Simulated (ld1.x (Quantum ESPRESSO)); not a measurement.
# A TM potential for antimony, from input to tests

Do these settings give a usable potential? It is generated, then checked for transferability, scattering, ghosts and hardness.

The numbers are computed with ld1.x (Quantum ESPRESSO) 7.5 (PBE, scalar-relativistic, spin-unpolarised reference atom).

## Step 1: Settings

The settings as typed:

```json
{
 "element": "antimony (Sb, Z = 51)",
 "type": "norm-conserving Troullier–Martins (Kleinman–Bylander form)",
 "frozen core": "[Kr]",
 "valence charge": "15",
 "reference configuration": "4d10 5s2 5p3",
 "partial waves": "5s (bound): rc 1.85 bohr; 5p (bound): rc 2.55 bohr; 4d (bound): rc 1.35 bohr",
 "local potential": "the d channel",
 "core correction": "not asked for"
}
```

## Step 2: Generation

File Sb.in:

```
 &input
   title='Sb', zed=51., rel=1, dft='PBE', iswitch=3,
   config='[Kr] 4d10 5s2 5p3',
   nld=3, rlderiv=2.75, eminld=-4.0, emaxld=5.0, deld=0.02
 /
 &inputp
   pseudotype=2, tm=.true., lloc=2,
   nlcc=.false.,
   file_pseudopw='Sb.UPF', file_wfcaegen='ae.wfc', file_wfcncgen='nc.wfc', file_beta='beta', file_chi='chi'
 /
3
5S  1  0   2.00   0.00  1.85  1.85  0.0
5P  2  1   3.00   0.00  2.55  2.55  0.0
4D  3  2  10.00   0.00  1.35  1.35  0.0
 &test
   configts(1)='4d10 5s2 5p3'
 /
```

Run with:

```sh
$ ld1.x < Sb.in > Sb.out
```

What the program wrote to Sb.out (without the banner and most projector matrices):

```text
     Program LD1 v.7.5
     --------------------------- All-electron run ----------------------------

     Sb
     scalar relativistic calculation

     atomic number is 51.00
     dft =PBE   lsd =0 sic =0 latt =0  beta=0.20 tr2=1.0E-14
     Exchange-correlation= PBE
                           (   1   4   3   4   0   0   0)
     mesh =1243 r(mesh) =  98.80758 a.u. xmin = -7.00 dx = 0.01250
     1 Ry =  13.60569312 eV, c = 137.03599908

     n l     nl                  e(Ry)          e(Ha)          e(eV)
     1 0     1S 1( 2.00)     -2227.4355     -1113.7177    -30305.8032
     2 0     2S 1( 2.00)      -338.9497      -169.4749     -4611.6462
     2 1     2P 1( 6.00)      -304.2841      -152.1420     -4139.9956
     3 0     3S 1( 2.00)       -66.4523       -33.2262      -904.1302
     3 1     3P 1( 6.00)       -55.1533       -27.5766      -750.3986
     4 0     4S 1( 2.00)       -10.9391        -5.4696      -148.8341
     4 1     4P 1( 6.00)        -7.4812        -3.7406      -101.7871
     3 2     3D 1(10.00)       -37.9157       -18.9579      -515.8696
     4 2     4D 1(10.00)        -2.4628        -1.2314       -33.5079
     5 0     5S 1( 2.00)        -0.9430        -0.4715       -12.8305
     5 1     5P 1( 3.00)        -0.3548        -0.1774        -4.8278

     final scf error:  9.3E-15 reached in  25 iterations

     Etot =  -12962.908074 Ry,   -6481.454037 Ha, -176369.349231 eV

     Ekin =   13558.029935 Ry,    6779.014967 Ha,  184466.394641 eV
     Encl =  -31351.634012 Ry,  -15675.817006 Ha, -426560.711266 eV
     Eh   =    5170.905808 Ry,    2585.452904 Ha,   70353.757593 eV
     Exc  =    -340.209805 Ry,    -170.104902 Ha,   -4628.790199 eV

     normalization and overlap integrals

     s(1S/1S) =  1.000000  <r> =   0.0284  <r2> =    0.0011  r(max) =   0.0184
     s(2S/2S) =  1.000000  <r> =   0.1226  <r2> =    0.0177  r(max) =   0.1034
     s(2P/2P) =  1.000000  <r> =   0.1071  <r2> =    0.0140  r(max) =   0.0826
     s(3S/3S) =  1.000000  <r> =   0.3305  <r2> =    0.1249  r(max) =   0.2991
     s(3P/3P) =  1.000000  <r> =   0.3288  <r2> =    0.1254  r(max) =   0.2918
     s(4S/4S) =  1.000000  <r> =   0.7908  <r2> =    0.7072  r(max) =   0.7266
     s(4P/4P) =  1.000000  <r> =   0.8523  <r2> =    0.8293  r(max) =   0.7639
     s(3D/3D) =  1.000000  <r> =   0.3054  <r2> =    0.1106  r(max) =   0.2449
     s(4D/4D) =  1.000000  <r> =   1.0302  <r2> =    1.2548  r(max) =   0.8442
     s(5S/5S) =  1.000000  <r> =   2.2266  <r2> =    5.6485  r(max) =   1.9025
     s(5P/5P) =  1.000000  <r> =   2.9196  <r2> =    9.9411  r(max) =   2.3530

     ------------------------ End of All-electron run ------------------------

     --------------------- Generating NC pseudopotential ---------------------

      Generating local pot.: lloc=2, matching radius rcloc =   1.3500

      Wfc   5S  rcut= 1.856  Using Troullier-Martins method

      Wfc   5P  rcut= 2.568  Using Troullier-Martins method

     ------------------- End of pseudopotential generation -------------------

     [... the all-electron block is printed once more ...]


     Computing logarithmic derivative in   2.75094
     Computing logarithmic derivative in   2.75094
     Computing the partial wave expansion
     R is outside the sphere for l=    0 j= 0.00
     R is outside the sphere for l=    1 j= 0.00
       no projector for channel:   2

     ---------------------- Testing the pseudopotential ----------------------

     Sb
     scalar relativistic calculation

     atomic number is 51.00   valence charge is 15.00
     dft =PBE   lsd =0 sic =0 latt =0  beta=0.20 tr2=1.0E-14
     mesh =1243 r(mesh) =  98.80758 xmin = -7.00 dx = 0.01250

     n l     nl             e AE (Ry)        e PS (Ry)    De AE-PS (Ry)
     3 2     4D   1(10.00)       -2.46278       -2.46281        0.00002
     1 0     5S   1( 2.00)       -0.94302       -0.94303        0.00000
     2 1     5P   1( 3.00)       -0.35484       -0.35484        0.00000

     eps = 3.1E-15  iter = 29

     Etot =  -12962.908074 Ry,   -6481.454037 Ha, -176369.349231 eV
     Etotps =  -160.798060 Ry,     -80.399030 Ha,   -2187.769060 eV

     Ekin =     115.047864 Ry,      57.523932 Ha,    1565.305929 eV
     Encl =    -399.916431 Ry,    -199.958215 Ha,   -5441.140230 eV
     Ehrt =     138.628833 Ry,      69.314417 Ha,    1886.141365 eV
     Ecxc =     -18.045754 Ry,      -9.022877 Ha,    -245.524989 eV
     Epseu=       3.487427 Ry,       1.743714 Ha,      47.448866 eV

     ---------------------- End of pseudopotential test ----------------------
```

Wall time 2.2 s (1 thread of Neoverse-V1, shared host). This counts the later configuration tests of the new file too.

Partial waves on a coarse radial grid (AE all-electron, PS pseudo):

```csv
r (bohr),5p AE,5p PS
0.128,0.0075,0.0033
0.255,0.1766,0.0130
0.382,0.0016,0.0292
0.510,-0.1999,0.0522
0.638,-0.2834,0.0822
0.765,-0.2531,0.1187
0.893,-0.1524,0.1624
1.020,-0.0227,0.2121
1.148,0.1119,0.2679
1.275,0.2355,0.3272
1.402,0.3425,0.3884
1.530,0.4316,0.4490
1.658,0.5025,0.5052
1.785,0.5562,0.5535
1.912,0.5953,0.5921
2.040,0.6220,0.6200
2.168,0.6377,0.6370
2.295,0.6444,0.6443
2.422,0.6436,0.6436
2.550,0.6366,0.6366
2.678,0.6248,0.6248
2.805,0.6093,0.6093
2.932,0.5908,0.5908
3.060,0.5701,0.5701
3.188,0.5477,0.5477
3.315,0.5246,0.5246
```

## Step 3: Testing the new file in other configurations

File Sb.test.in:

```
 &input
   title='Sb', zed=51., rel=1, dft='PBE', iswitch=2,
   config='[Kr] 4d10 5s2 5p3'
 /
 &test
   file_pseudo='Sb.UPF', nconf=8,
   configts(1)='4d10 5s2 5p3',
   configts(2)='4d10 5s2 5p2',
   configts(3)='4d10 5s2 5p1',
   configts(4)='4d10 5s2 5p0',
   configts(5)='4d9 5s2 5p3',
   configts(6)='4d10 5s2 5p2.5',
   configts(7)='4d10 5s1 5p4',
   configts(8)='4d10 5s1 5p0'
 /
```

Run with:

```sh
$ ld1.x < Sb.test.in > Sb.test.out
```

Sb.test.out, the pseudopotential blocks, each with the warnings that came before it:

```text
     ---------------------- Testing the pseudopotential ----------------------

     Sb
     scalar relativistic calculation

     atomic number is 51.00   valence charge is 15.00
     dft =PBE   lsd =0 sic =0 latt =0  beta=0.20 tr2=1.0E-14
     mesh =1243 r(mesh) =  98.80758 xmin = -7.00 dx = 0.01250

     n l     nl             e AE (Ry)        e PS (Ry)    De AE-PS (Ry)
     3 2     4D   1(10.00)       -2.46278       -2.46281        0.00002
     1 0     5S   1( 2.00)       -0.94302       -0.94303        0.00000
     2 1     5P   1( 3.00)       -0.35484       -0.35484        0.00000

     eps = 5.2E-15  iter = 29

     Etot =  -12962.908074 Ry,   -6481.454037 Ha, -176369.349231 eV
     Etotps =  -160.798060 Ry,     -80.399030 Ha,   -2187.769058 eV

     Ekin =     115.047864 Ry,      57.523932 Ha,    1565.305930 eV
     Encl =    -399.916431 Ry,    -199.958215 Ha,   -5441.140229 eV
     Ehrt =     138.628833 Ry,      69.314417 Ha,    1886.141364 eV
     Ecxc =     -18.045754 Ry,      -9.022877 Ha,    -245.524989 eV
     Epseu=       3.487427 Ry,       1.743714 Ha,      47.448866 eV

     ---------------------- End of pseudopotential test ----------------------

     ---------------------- Testing the pseudopotential ----------------------

     Sb
     [...]
     n l     nl             e AE (Ry)        e PS (Ry)    De AE-PS (Ry)
     3 2     4D   1(10.00)       -3.08747       -3.08429       -0.00319
     1 0     5S   1( 2.00)       -1.51689       -1.51654       -0.00035
     2 1     5P   1( 2.00)       -0.88146       -0.88131       -0.00015

     eps = 7.6E-15  iter = 36

     Etot =  -12962.296789 Ry,   -6481.148394 Ha, -176361.032276 eV
     Etotps =  -160.186686 Ry,     -80.093343 Ha,   -2179.450886 eV
     dEtot_ae =       0.611285 Ry
     dEtot_ps =       0.611374 Ry,   Delta E=      -0.000089 Ry

     [...]
     ---------------------- End of pseudopotential test ----------------------

     ---------------------- Testing the pseudopotential ----------------------

     Sb
     [...]
     n l     nl             e AE (Ry)        e PS (Ry)    De AE-PS (Ry)
     3 2     4D   1(10.00)       -3.81151       -3.80257       -0.00894  !
     1 0     5S   1( 2.00)       -2.16204       -2.16093       -0.00111
     2 1     5P   1( 1.00)       -1.47592       -1.47536       -0.00056

     eps = 9.5E-15  iter = 35

     Etot =  -12961.123165 Ry,   -6480.561582 Ha, -176345.064311 eV
     Etotps =  -159.013093 Ry,     -79.506546 Ha,   -2163.483346 eV
     dEtot_ae =       1.784909 Ry
     dEtot_ps =       1.784967 Ry,   Delta E=      -0.000058 Ry

     [...]
     ---------------------- End of pseudopotential test ----------------------

     ---------------------- Testing the pseudopotential ----------------------

     Sb
     [...]
     n l     nl             e AE (Ry)        e PS (Ry)    De AE-PS (Ry)
     3 2     4D   1(10.00)       -4.61393       -4.59636       -0.01757  !
     1 0     5S   1( 2.00)       -2.85948       -2.85667       -0.00280
     2 1     5P   1( 0.00)       -2.12122       -2.11943       -0.00179

     eps = 7.3E-15  iter = 19

     Etot =  -12959.328843 Ry,   -6479.664422 Ha, -176320.651321 eV
     Etotps =  -157.219377 Ry,     -78.609688 Ha,   -2139.078596 eV
     dEtot_ae =       3.579230 Ry
     dEtot_ps =       3.578683 Ry,   Delta E=       0.000547 Ry

     [...]
     ---------------------- End of pseudopotential test ----------------------

     BEWARE! Errors in PS-KS equations
     Warning: n=1, l=0 expected 0 nodes, found 1
     Warning: n=2, l=1 expected 0 nodes, found 1
     ---------------------- Testing the pseudopotential ----------------------

     Sb
     [...]
     n l     nl             e AE (Ry)        e PS (Ry)    De AE-PS (Ry)
     3 2     4D   1( 9.00)       -3.55367       -5.99090        2.43723  !
     1 0     5S   1( 2.00)       -1.68284       -3.81719        2.13435  !
     2 1     5P   1( 3.00)       -0.99256       -0.99256        0.00000

     eps = 3.2E-15  iter =153

     Etot =  -12959.914075 Ry,   -6479.957037 Ha, -176328.613802 eV
     Etotps =  -154.910462 Ry,     -77.455231 Ha,   -2107.664206 eV
     dEtot_ae =       2.993999 Ry
     dEtot_ps =       5.887598 Ry,   Delta E=      -2.893599 Ry

     [...]
     ---------------------- End of pseudopotential test ----------------------

     ---------------------- Testing the pseudopotential ----------------------

     Sb
     [...]
     n l     nl             e AE (Ry)        e PS (Ry)    De AE-PS (Ry)
     3 2     4D   1(10.00)       -2.76079       -2.75951       -0.00128
     1 0     5S   1( 2.00)       -1.21927       -1.21913       -0.00014
     2 1     5P   1( 2.50)       -0.60809       -0.60804       -0.00005

     eps = 3.9E-15  iter = 37

     Etot =  -12962.668324 Ry,   -6481.334162 Ha, -176366.087274 eV
     Etotps =  -160.558268 Ry,     -80.279134 Ha,   -2184.506525 eV
     dEtot_ae =       0.239749 Ry
     dEtot_ps =       0.239792 Ry,   Delta E=      -0.000042 Ry

     [...]
     ---------------------- End of pseudopotential test ----------------------

     ---------------------- Testing the pseudopotential ----------------------

     Sb
     [...]
     n l     nl             e AE (Ry)        e PS (Ry)    De AE-PS (Ry)
     3 2     4D   1(10.00)       -2.56549       -2.56585        0.00036
     1 0     5S   1( 1.00)       -1.00144       -1.00106       -0.00038
     2 1     5P   1( 4.00)       -0.39734       -0.39720       -0.00015

     eps = 5.1E-15  iter = 32

     Etot =  -12962.311861 Ry,   -6481.155930 Ha, -176361.237344 eV
     Etotps =  -160.201910 Ry,     -80.100955 Ha,   -2179.658028 eV
     dEtot_ae =       0.596213 Ry
     dEtot_ps =       0.596150 Ry,   Delta E=       0.000063 Ry

     [...]
     ---------------------- End of pseudopotential test ----------------------

     ---------------------- Testing the pseudopotential ----------------------

     Sb
     [...]
     n l     nl             e AE (Ry)        e PS (Ry)    De AE-PS (Ry)
     3 2     4D   1(10.00)       -5.57721       -5.54991       -0.02729  !
     1 0     5S   1( 1.00)       -3.65910       -3.65177       -0.00732  !
     2 1     5P   1( 0.00)       -2.86151       -2.86151        0.00000

     eps = 6.1E-15  iter = 39

     Etot =  -12956.073328 Ry,   -6478.036664 Ha, -176276.357778 eV
     Etotps =  -153.968061 Ry,     -76.984031 Ha,   -2094.842189 eV
     dEtot_ae =       6.834746 Ry
     dEtot_ps =       6.829999 Ry,   Delta E=       0.004747 Ry

     [...]
     ---------------------- End of pseudopotential test ----------------------
```

1 test gave no usable energy difference (4d9 5s2 5p3).

The tests as a table, with energies relative to 4d10 5s2 5p3.

```tsv
valence configuration	charge	ΔE all-electron (eV)	error AE − PS (meV)
4d10 5s2 5p2	+1	8.317	-1.2
4d10 5s2 5p1	+2	24.285	-0.8
4d10 5s2 5p0	+3	48.698	+7.4
4d10 5s2 5p2.5	+0.5	3.262	-0.6
4d10 5s1 5p4	0	8.112	+0.9
4d10 5s1 5p0	+4	92.991	+65
```

## Step 4: Scattering by logarithmic derivatives

Taken from the files of the generation run. The phase is arctan(r·u′/u) with u = r·R, unwrapped, with energies in Ry. A pole is an energy at which the radial function vanishes at the test radius. The pseudo phase is shifted by a multiple of π to meet the all-electron one at the reference energy. Levels narrower than the energy grid can be missing from the poles. The last column is the largest difference on the grid between −1 and +1 Ry.

```tsv
channel	radius (bohr)	reference (Ry)	poles AE	poles PS	window around the reference with phases within 0.05 rad (Ry)	largest difference near zero (rad)
s	2.75	-0.94	-0.03	-0.04, 4.89	below 1.7	0.010
p	2.75	-0.35	1.15	1.13	below 3.1	0.002
d	2.75	-2.46	-2.43, 3.26	-2.43, 3.27	the whole range	0.005
```

Phases (rad) along the scan:

```
E (Ry)    s AE    s PS    p AE    p PS
 -4.00   1.352   1.352   1.367   1.368
 -3.52   1.329   1.328   1.350   1.350
 -3.04   1.295   1.294   1.327   1.326
 -2.56   1.240   1.239   1.294   1.294
 -2.08   1.135   1.133   1.245   1.244
 -1.60   0.829   0.826   1.159   1.159
 -1.12  -0.542  -0.543   0.972   0.971
 -0.64  -1.347  -1.348   0.343   0.343
 -0.16  -1.541  -1.544  -0.924  -0.925
  0.32  -1.634  -1.639  -1.354  -1.355
  0.80  -1.702  -1.712  -1.506  -1.509
  1.28  -1.769  -1.790  -1.590  -1.594
  1.76  -1.854  -1.907  -1.651  -1.658
  2.24  -1.994  -2.170  -1.707  -1.721
  2.72  -2.308  -3.114  -1.772  -1.800
  3.20  -3.174  -4.185  -1.865  -1.931
  3.68  -4.045  -4.482  -2.037  -2.250
  4.16  -4.358  -4.604  -2.486  -3.320
  4.64  -4.493  -4.680  -3.582  -4.195
```

## Step 5: Plane-wave convergence, by spherical Bessel functions

A separate test, outside the generator: the pseudo-atom's Hamiltonian at the reference potential is diagonalised in spherical Bessel functions j_l(qr) that vanish at 20 bohr, with q² up to the cutoff.

All-electron valence levels (Ry): 5s -0.9430, 5p -0.3548, 4d -2.4628. The lowest levels of each channel (Ry) by cutoff; the last column sums, over occupied levels, occupation times the distance from the level at 400 Ry. A positive value at high cutoff is not a bound level.

| cutoff (Ry) | s #1 | s #2 | p #1 | p #2 | d #1 | f #1 | Σ f·Δε (mRy) |
| --- | --- | --- | --- | --- | --- | --- | --- |
| 8 | -2.0065 | -0.9027 | -0.3508 | 0.0233 | -0.0774 | 0.1093 | 23946.9 |
| 15 | -7.4714 | -0.9339 | -0.3548 | 0.0232 | -0.4917 | 0.1093 | 19729.6 |
| 21 | -11.3898 | -0.9383 | -0.4182 | -0.3476 | -1.0174 | 0.1093 | 14484.9 |
| 35 | -14.2760 | -0.9428 | -3.7143 | -0.3548 | -1.8365 | 0.1093 | 6263.2 |
| 45 | -14.7870 | -0.9428 | -4.5096 | -0.3548 | -2.1726 | 0.1093 | 2902.8 |
| 60 | -14.9593 | -0.9430 | -4.9089 | -0.3548 | -2.3959 | 0.1093 | 669.3 |
| 80 | -14.9774 | -0.9430 | -5.0318 | -0.3548 | -2.4545 | 0.1093 | 82.7 |
| 100 | -14.9779 | -0.9430 | -5.0398 | -0.3548 | -2.4623 | 0.1093 | 4.6 |
| 110 | -14.9785 | -0.9430 | -5.0398 | -0.3548 | -2.4626 | 0.1093 | 2.4 |
| 140 | -14.9803 | -0.9430 | -5.0404 | -0.3548 | -2.4627 | 0.1093 | 1.5 |
| 160 | -14.9806 | -0.9430 | -5.0408 | -0.3548 | -2.4628 | 0.1093 | 0.6 |
| 200 | -14.9807 | -0.9430 | -5.0410 | -0.3548 | -2.4628 | 0.1093 | 0.0 |
| 400 | -14.9807 | -0.9430 | -5.0411 | -0.3548 | -2.4628 | 0.1093 | 0.0 |

The sum stays within 10 mRy from 100 Ry and within 1 mRy from 160 Ry. The sum leaves out empty levels, which can need more. Ghost test: ghost states, bound below the all-electron valence or empty levels of the same l: s at -203.8 eV, p at -68.6 eV.

## Step 6: Summary of results

| quantity | value |
| --- | --- |
| cutoffs for 10 and 1 mRy, occupied levels | 100 Ry and 160 Ry |
| bound ghosts | s at -203.82 eV, p at -68.59 eV |
| largest test error (AE − PS) | +65 meV, for 4d10 5s1 5p0 (1 test unsolved) |
| largest phase difference near zero energy, channels read | 0.010 rad |

A bound ghost (s, p) makes it unfit for use: electrons can fall into a state that the atom doesn't have. By total energies transferability is fair where solved: the largest error is 65 meV on 93.0 eV, for 4d10 5s1 5p0. That test lies far up in energy; among those under 40 eV, nearer to bonding, the largest error is 1.2 meV. Of the tests 1 gave no usable energy difference, which is a warning in itself. The potential is hard: the looser tolerance needs 100 Ry. The slowest occupied level is 4d: taken alone it needs 100 Ry to come within 1 mRy, against 30 Ry for 5s. Near zero energy the phases of the channels with partial waves agree within 0.010 rad. These are tests on the free atom; a crystal test is still owed.
